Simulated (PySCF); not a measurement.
# C5H9FOS: a tour of settings, part 2 of 2

PySCF 2.14.0. Atoms count from 0. The steps go on from the part before.

## (6) J couplings: PBE0/pcSseg-1

Job settings and geometry (Å):

```
{"job": {"kind": "j", "xc": "PBE0", "basis": "pcSseg-1"}, "charge": 0, "multiplicity": 1}
C     -1.691944    -1.069290    -0.333755
C     -0.895567    -0.034509    -1.128802
C     -0.045962     0.823078    -0.254683
C     -0.491042     1.720597     0.603833
F      0.349838     2.450642     1.364179
S      1.780824     0.644745    -0.463759
C      1.975095    -0.425442     1.033289
O      1.946159    -0.244090    -1.612225
H     -1.028573    -1.713452     0.237824
H     -2.268846    -1.690749    -1.013461
H     -2.376429    -0.582165     0.356420
H     -0.224587    -0.543425    -1.827527
H     -1.583295     0.585848    -1.707731
H     -1.525466     1.958829     0.810429
H      1.683415     0.148884     1.904186
H      1.366869    -1.316002     0.923740
H      3.022512    -0.701471     1.098133
```

Level: PBE0/pcSseg-1 indirect spin-spin coupling, non-relativistic, gas phase.

The program printed:

```text
coarse grid: 14808 points
cycle   1  E = -768.2767234558  dE =  1.224e+00  |g| = 9.565e-01  |ddm| = 3.834e+00
cycle   2  E = -767.5593164663  dE =  7.174e-01  |g| = 2.090e+00  |ddm| = 4.141e+00
cycle   3  E = -768.4325604786  dE = -8.732e-01  |g| = 2.958e-01  |ddm| = 3.598e+00
cycle   4  E = -768.4495993271  dE = -1.704e-02  |g| = 1.164e-01  |ddm| = 4.202e-01
cycle   5  E = -768.4521314563  dE = -2.532e-03  |g| = 3.650e-02  |ddm| = 1.212e-01
cycle   6  E = -768.4524295619  dE = -2.981e-04  |g| = 1.235e-02  |ddm| = 4.423e-02
cycle   7  E = -768.4524630697  dE = -3.351e-05  |g| = 3.130e-03  |ddm| = 1.339e-02
cycle   8  E = -768.4524650296  dE = -1.960e-06  |g| = 9.050e-04  |ddm| = 3.653e-03
final grid: 138952 points
cycle   9  E = -768.5185105623  dE = -2.825e-05  |g| = 1.237e-02  |ddm| = 3.117e-02
cycle  10  E = -768.5184543920  dE =  5.617e-05  |g| = 2.044e-02  |ddm| = 3.360e-02
cycle  11  E = -768.5185432479  dE = -8.886e-05  |g| = 3.345e-03  |ddm| = 2.455e-02
cycle  12  E = -768.5185454249  dE = -2.177e-06  |g| = 3.432e-04  |ddm| = 3.349e-03
cycle  13  E = -768.5185454454  dE = -2.047e-08  |g| = 1.482e-04  |ddm| = 4.525e-04
cycle  14  E = -768.5185454486  dE = -3.206e-09  |g| = 4.021e-05  |ddm| = 1.409e-04
cycle  15  E = -768.5185454490  dE = -3.226e-10  |g| = 1.006e-05  |ddm| = 5.720e-05
converged SCF energy = -768.5185454490

Indirect spin-spin couplings (Hz)
  i      j    bonds     total        FC       PSO       DSO        SD
  0 C    1 C    1     45.452    45.261    -0.011     0.202         -
  0 C    2 C    2     -5.353    -5.206    -0.207     0.059         -
  0 C    3 C    3      5.101     5.178    -0.101     0.025         -
  0 C    4 F    4      5.229     5.400    -0.250    -0.180     0.259
  0 C    5 S    3     -0.243    -0.232    -0.004    -0.007         -
  0 C    6 C    4     -1.216    -1.205    -0.023     0.012         -
  0 C    8 H    1    138.544   136.601     1.234     0.709         -
  0 C    9 H    1    137.510   135.595     1.278     0.637         -
  0 C   10 H    1    138.723   136.754     1.278     0.692         -
  0 C   11 H    2     -5.121    -5.171     0.138    -0.088         -
  0 C   12 H    2     -4.962    -4.972     0.160    -0.150         -
  0 C   13 H    4     -2.021    -2.051    -0.068     0.098         -
  0 C   15 H    5      0.287     0.243    -0.235     0.279         -
  0 C   16 H    5     -0.243    -0.202     0.145    -0.187         -
  1 C    2 C    1     62.794    64.123    -1.641     0.311         -
  1 C    3 C    2      2.184     2.217    -0.056     0.022         -
  1 C    4 F    3      1.527     4.477    -3.523    -0.282     0.855
  1 C    5 S    2      0.879     0.833     0.038     0.008         -
  1 C    6 C    3      0.580     0.590    -0.002    -0.009         -
  1 C    7 O    3     -2.319    -2.590     0.300    -0.029         -
  1 C    8 H    2     -4.109    -4.190     0.159    -0.077         -
  1 C    9 H    2     -2.484    -2.557     0.180    -0.107         -
  1 C   10 H    2     -4.532    -4.570     0.137    -0.098         -
  1 C   11 H    1    150.364   148.595     0.701     1.067         -
  1 C   12 H    1    148.722   146.692     1.051     0.979         -
  1 C   13 H    3      2.024     1.998    -0.029     0.055         -
  1 C   14 H    4      0.155     0.190     0.107    -0.141         -
  1 C   16 H    4      0.158     0.232     0.211    -0.285         -
  2 C    3 C    1    116.393   124.501    -8.438     0.329         -
  2 C    4 F    2     20.308    34.037   -26.556    -0.052    12.879
  2 C    5 S    1    -17.166   -16.468    -0.769     0.071         -
  2 C    6 C    2     -3.056    -2.947    -0.181     0.072         -
  2 C    7 O    2     -5.552    -5.346    -0.210     0.004         -
  2 C    8 H    3      2.522     2.457    -0.182     0.247         -
  2 C    9 H    3      9.352     9.379     0.269    -0.296         -
  2 C   10 H    3      1.662     1.664    -0.173     0.172         -
  2 C   11 H    2     -9.111    -9.185    -0.173     0.247         -
  2 C   12 H    2     -7.211    -7.119    -0.200     0.109         -
  2 C   13 H    2      6.394     7.470    -0.789    -0.288         -
  2 C   14 H    3      0.113     0.046    -0.197     0.264         -
  2 C   15 H    3      3.438     3.324    -0.220     0.334         -
  2 C   16 H    3      5.776     5.937     0.185    -0.346         -
  3 C    4 F    1   -248.698  -241.739    -6.193     0.853    -1.618
  3 C    5 S    2      3.980     3.920     0.051     0.010         -
  3 C    6 C    3      5.198     5.114     0.072     0.012         -
  3 C    7 O    3      0.742     0.670     0.013     0.058         -
  3 C    8 H    4     -0.391    -0.377    -0.023     0.009         -
  3 C    9 H    4      0.361     0.453     0.141    -0.233         -
  3 C   10 H    4     -0.374    -0.419    -0.275     0.321         -
  3 C   11 H    3      8.717     8.677     0.392    -0.353         -
  3 C   12 H    3      7.284     7.437    -0.258     0.105         -
  3 C   13 H    1    196.027   195.227    -0.362     1.161         -
  3 C   15 H    4     -0.429    -0.435     0.030    -0.024         -
  3 C   16 H    4      0.896     0.992     0.214    -0.311         -
  4 F    5 S    3      3.960     5.930    -2.152     0.054     0.129
  4 F    6 C    4      3.351     3.741    -0.861     0.083     0.387
  4 F    7 O    4      2.122     0.041     1.972     0.229    -0.119
  4 F    8 H    5      0.429    -0.123     0.609    -0.536     0.479
  4 F    9 H    5      1.578     1.923     0.790    -1.079    -0.056
  4 F   10 H    5     -0.692    -0.280    -0.052    -0.396     0.036
  4 F   11 H    4      2.640     3.508     0.689    -1.291    -0.265
  4 F   12 H    4      4.006     4.976    -0.152    -0.994     0.177
  4 F   13 H    2     67.496    66.279     5.101    -1.356    -2.529
  4 F   14 H    5      1.479     1.300    -1.470     1.554     0.095
  4 F   15 H    5      0.329     0.145     0.441    -0.573     0.316
  4 F   16 H    5      0.399     0.745     0.339    -0.655    -0.030
  5 S    6 C    1    -13.042   -13.005    -0.086     0.049         -
  5 S   11 H    3      1.074     1.038    -0.020     0.056         -
  5 S   12 H    3      0.495     0.486     0.072    -0.063         -
  5 S   13 H    3      0.569     0.639     0.038    -0.107         -
  5 S   14 H    2      2.031     1.924     0.092     0.014         -
  5 S   15 H    2      0.390     0.433    -0.040    -0.003         -
  5 S   16 H    2      2.370     2.399    -0.032     0.002         -
  6 C    7 O    2     -6.088    -6.080    -0.035     0.027         -
  6 C    8 H    5      0.251     0.212    -0.247     0.286         -
  6 C    9 H    5     -0.214    -0.179     0.121    -0.157         -
  6 C   11 H    4     -0.233    -0.175    -0.013    -0.045         -
  6 C   12 H    4     -1.404    -1.325     0.239    -0.318         -
  6 C   13 H    4     -2.338    -2.326     0.235    -0.248         -
  6 C   14 H    1    144.096   142.339     0.924     0.833         -
  6 C   15 H    1    151.120   149.440     0.836     0.844         -
  6 C   16 H    1    147.160   145.404     0.989     0.767         -
  7 O   10 H    5     -0.260    -0.265    -0.128     0.133         -
  7 O   11 H    4      0.424     0.579     0.262    -0.417         -
  7 O   12 H    4     -0.394    -0.400    -0.066     0.071         -
  7 O   13 H    4     -0.368    -0.527    -0.065     0.224         -
  7 O   14 H    3     -1.196    -1.729     0.190     0.343         -
  7 O   15 H    3     -0.585    -0.442    -0.125    -0.018         -
  7 O   16 H    3      0.188     0.543    -0.423     0.068         -
  8 H    9 H    2    -13.830   -13.734     2.426    -2.523         -
  8 H   10 H    2    -12.893   -12.850     2.339    -2.381         -
  8 H   11 H    3      2.652     2.564     0.125    -0.038         -
  8 H   12 H    3     11.766    12.083     2.348    -2.665         -
  8 H   15 H    6      0.642     0.002    -2.388     3.028         -
  9 H   10 H    2    -13.046   -12.936     2.496    -2.607         -
  9 H   11 H    3      2.830     2.781     0.173    -0.124         -
  9 H   12 H    3      1.866     1.894     0.309    -0.337         -
  9 H   13 H    5     -0.397    -0.313     0.626    -0.710         -
 10 H   11 H    3     11.812    12.079     2.269    -2.536         -
 10 H   12 H    3      3.309     3.333     0.306    -0.329         -
 10 H   13 H    5      0.498     0.153    -1.503     1.848         -
 10 H   16 H    6     -0.161     0.027     0.725    -0.913         -
 11 H   12 H    2    -14.952   -15.123     1.867    -1.695         -
 11 H   13 H    4     -0.734    -0.545     1.353    -1.541         -
 11 H   14 H    5     -0.308     0.002     0.694    -1.003         -
 11 H   15 H    5      0.316     0.151    -0.729     0.894         -
 12 H   13 H    4     -2.434    -2.559    -0.587     0.712         -
 12 H   16 H    5     -0.435    -0.093     1.121    -1.463         -
 13 H   15 H    5      0.213     0.347     0.613    -0.747         -
 13 H   16 H    5     -0.523    -0.210     1.150    -1.464         -
 14 H   15 H    2    -12.117   -12.293     2.406    -2.230         -
 14 H   16 H    2    -12.841   -13.001     2.499    -2.339         -
 15 H   16 H    2    -12.041   -12.215     2.438    -2.264         -
```

Wall time 37 s (1 thread of AMD EPYC 7R43, shared host); peak memory 0.95 GiB.

This basis has no tight s functions, so the Fermi-contact terms are rough.

Couplings of 1 Hz or more, nine at most for each number of bonds, with means over like pairs (isotopes 13C, 19F, 1H, 17O, 33S):

| pair | bonds | J (Hz) | Fermi contact (Hz) | dihedral (°) |
| --- | --- | --- | --- | --- |
| C3–F4 | 1 | -248.7 | -241.7 | – |
| C3–H13 | 1 | 196.0 | 195.2 | – |
| C1–H11 | 1 | 150.4 | 148.6 | – |
| C1–H12 | 1 | 148.7 | 146.7 | – |
| C6–H14 | 1 | 147.5 | 145.7 | – |
| C0–H8 | 1 | 138.3 | 136.3 | – |
| C2–C3 | 1 | 116.4 | 124.5 | – |
| C1–C2 | 1 | 62.8 | 64.1 | – |
| C0–C1 | 1 | 45.5 | 45.3 | – |
| F4–H13 | 2 | 67.5 | 66.3 | – |
| C2–F4 | 2 | 20.3 | 34.0 | – |
| H11–H12 | 2 | -15.0 | -15.1 | – |
| H8–H9 | 2 | -13.3 | -13.2 | – |
| H14–H15 | 2 | -12.3 | -12.5 | – |
| C2–H11 | 2 | -9.1 | -9.2 | – |
| C2–H12 | 2 | -7.2 | -7.1 | – |
| C2–H13 | 2 | 6.4 | 7.5 | – |
| C6–O7 | 2 | -6.1 | -6.1 | – |
| C3–H11 | 3 | 8.7 | 8.7 | 171 |
| C3–H12 | 3 | 7.3 | 7.4 | 54 |
| H8–H11 | 3 | 5.8 | 5.8 | – |
| H8–H12 | 3 | 5.6 | 5.8 | – |
| C3–C6 | 3 | 5.2 | 5.1 | 82 |
| C0–C3 | 3 | 5.1 | 5.2 | -69 |
| C2–H8 | 3 | 4.5 | 4.5 | – |
| F4–S5 | 3 | 4.0 | 5.9 | -3 |
| C2–H14 | 3 | 3.1 | 3.1 | – |
| C0–F4 | 4 | 5.2 | 5.4 | – |
| F4–H12 | 4 | 4.0 | 5.0 | – |
| F4–C6 | 4 | 3.4 | 3.7 | – |
| F4–H11 | 4 | 2.6 | 3.5 | – |
| H12–H13 | 4 | -2.4 | -2.6 | – |
| C6–H13 | 4 | -2.3 | -2.3 | – |
| F4–O7 | 4 | 2.1 | 0.0 | – |
| C0–H13 | 4 | -2.0 | -2.1 | – |
| C6–H12 | 4 | -1.4 | -1.3 | – |

The spin-dipole term was solved for some atoms only; pairs without it lack that part.

The response was solved for the nuclei of C, F, H alone, so couplings that need other nuclei can be missing.

Quadrupole couplings from the field gradients of the same density:

| atom | isotope | eQq/h (MHz) | η |
| --- | --- | --- | --- |
| S5 | 33S | 32.8 | 0.07 |
| O7 | 17O | -10.1 | 0.40 |

Shifts (PBE0/pcSseg-1, unscaled) and these couplings together give the proton spectrum at 500 MHz below.

¹H NMR δ 7.05 (dd, J = 67.5, 2.4 Hz, 1H), 3.07 (dqd, J = 15.0, 5.8, 2.6 Hz, 1H), 2.37 (s, 3H), 1.80 (m, 1H), 1.17 (t, J = 5.7 Hz, 3H).

## (7) Comparing the runs: NMR shifts

Shifts (ppm) of some atoms, chosen among heavy atoms and hydrogens apart, means over like atoms, with basis size and wall time:

| run | C3 | C2 | C6 | H11 | H14 | F4 | O7 | functions | time |
| --- | --- | --- | --- | --- | --- | --- | --- | --- | --- |
| PBE0/pcSseg-1 | 155.9 | 148.2 | 48.8 | 3.07 | 2.37 | -123.1 | 43.5 | 188 | 29 s |
| HCTH407/6-311G** | 147.9 | 141.7 | 47.1 | 3.07 | 2.23 | -138.5 | 73.1 | 206 | 49 s |
| HSE06/6-31G* | 142.5 | 135.5 | 44.3 | 2.84 | 2.15 | -115.6 | 20.6 | 134 | 35 s |

## (8) Summary of results

The summary covers parts 1 to 2.

| quantity | value |
| --- | --- |
| ¹³C shifts against TMS (PBE0/pcSseg-1) | 155.9, 148.2, 48.8, 21.4, 11.9 ppm |
| ¹H shifts against TMS (PBE0/pcSseg-1, means over atoms taken as alike) | 7.05, 3.07, 2.37, 1.80, 1.17 ppm |
| ¹⁹F shifts against CFCl3 (PBE0/pcSseg-1) | -123.1 ppm |
| ³³S shifts against CS2 (PBE0/pcSseg-1) | 296 ppm |
| ¹⁷O shifts against H2O (PBE0/pcSseg-1) | 43.5 ppm |
| lowest singlet (PBE0/def2-SVPD) | 5.08 eV (244 nm), f = 0.041 |
| brightest single state of those computed | state 6, 6.62 eV, f = 0.108 |
| lowest triplet | 3.96 eV |
| largest coupling of the table (PBE0/pcSseg-1) | ¹J(C,F) C3–F4, -248.7 Hz |
| range of the shift of O7 | 20.6 to 73.1 ppm |

**Reading.** Single values in the summary come from the first run of each kind that ended normally (PBE0/pcSseg-1; PBE0/def2-SVPD; PBE0/pcSseg-1), which need not be the best level. The most deshielded hydrogen is H13 (hydrogen on an alkene CH), at 7.05 ppm: olefinic region. At PBE0/pcSseg-1: The largest span, 415 ppm, is at O7, where the paramagnetic term is -105 ppm. The first singlet state (HOMO→LUMO 0.93) lies at 5.08 eV and is weak; of the 6 states computed, the strongest absorption comes from state 6 at 6.62 eV (the last computed, so partners may be missing). The lowest triplet lies 1.12 eV below the lowest singlet (triplets in Tamm-Dancoff, singlets in full TDDFT). Of the pairs tabulated at PBE0/pcSseg-1, C3–F4 couples most strongly (-248.7 Hz; Fermi contact -241.7 Hz). Couplings across rotatable bonds belong to this one conformer; where others are populated, the observed values are averages. Among the atoms with a shift in every run: Across the 3 runs the shift of O7 moves most, between 20.6 (HSE06/6-31G*) and 73.1 ppm (HCTH407/6-311G**). Part of that comes from the computed reference. Couplings from bases without tight functions are rough.
